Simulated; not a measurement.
# TiB2Mo: the cost of one run

Method: DFT PBE, scalar-relativistic, plane waves, PAW.

## Step 1: Starting point

It takes space group I4/mmm (No. 139, tetragonal). The conventional cell has a = 3.937 Å, b = 3.937 Å, c = 6.500 Å, α = 90.00°, β = 90.00°, γ = 90.00°. Ti (site symmetry 4/mmm) is surrounded by 4 B at 1.97 Å. B (site symmetry mmm) has 2 Ti at 1.97 Å and 2 Mo at 1.97 Å as nearest neighbours. Mo (site symmetry 4/mmm) is surrounded by 4 B at 1.97 Å.

Coordinates:

```xyz
4
Lattice="-1.9687 1.9687 3.2501 1.9687 -1.9687 3.2501 1.9687 1.9687 -3.2501" Properties=species:S:1:pos:R:3 pbc="T T T"
Ti    0.0000    0.0000    0.0000
B     0.0000    1.9687    0.0000
B     1.9687    0.0000    0.0000
Mo    0.0000    0.0000    3.2501
```

The cell is invented: random cell by space group and Wyckoff sites (I4/mmm, No. 139). Its size is a rough estimate.

## Step 2: Probe: one point on a coarse mesh

File input.yaml:

```yaml
crystal:
  lattice:
    - [-1.9686595, 1.9686595, 3.25009369]
    - [1.9686595, -1.9686595, 3.25009369]
    - [1.9686595, 1.9686595, -3.25009369]
  atoms:
    - { symbol: Ti, position: [0.0, 0.0, 0.0] }
    - { symbol: B, position: [0.5, 0.0, 0.5] }
    - { symbol: B, position: [0.0, 0.5, 0.5] }
    - { symbol: Mo, position: [0.5, 0.5, 0.0] }
basis:
  ecutwfc: 420
kpoints:
  mp_grid: { grid: [6, 6, 6] }
hamiltonian:
  xc: pbe
scf:
  occupations: { method: gaussian, width: 0.1 }
  lower_state_search: "off"
output:
  forces: true
  stress: true
  eigenvalues: true
```

The run is started by

```sh
dft run input.yaml --threads 1 --pin off --max-ram 2560MiB --backend cpu --events-out ev --progress --plain --runs-dir out
```

Q: Estimate wall time and peak memory on 1 thread of Intel Xeon Platinum 8375C at 2.90GHz (Ice Lake), shared host.

About 2 s, with a peak of 0.41 GiB.
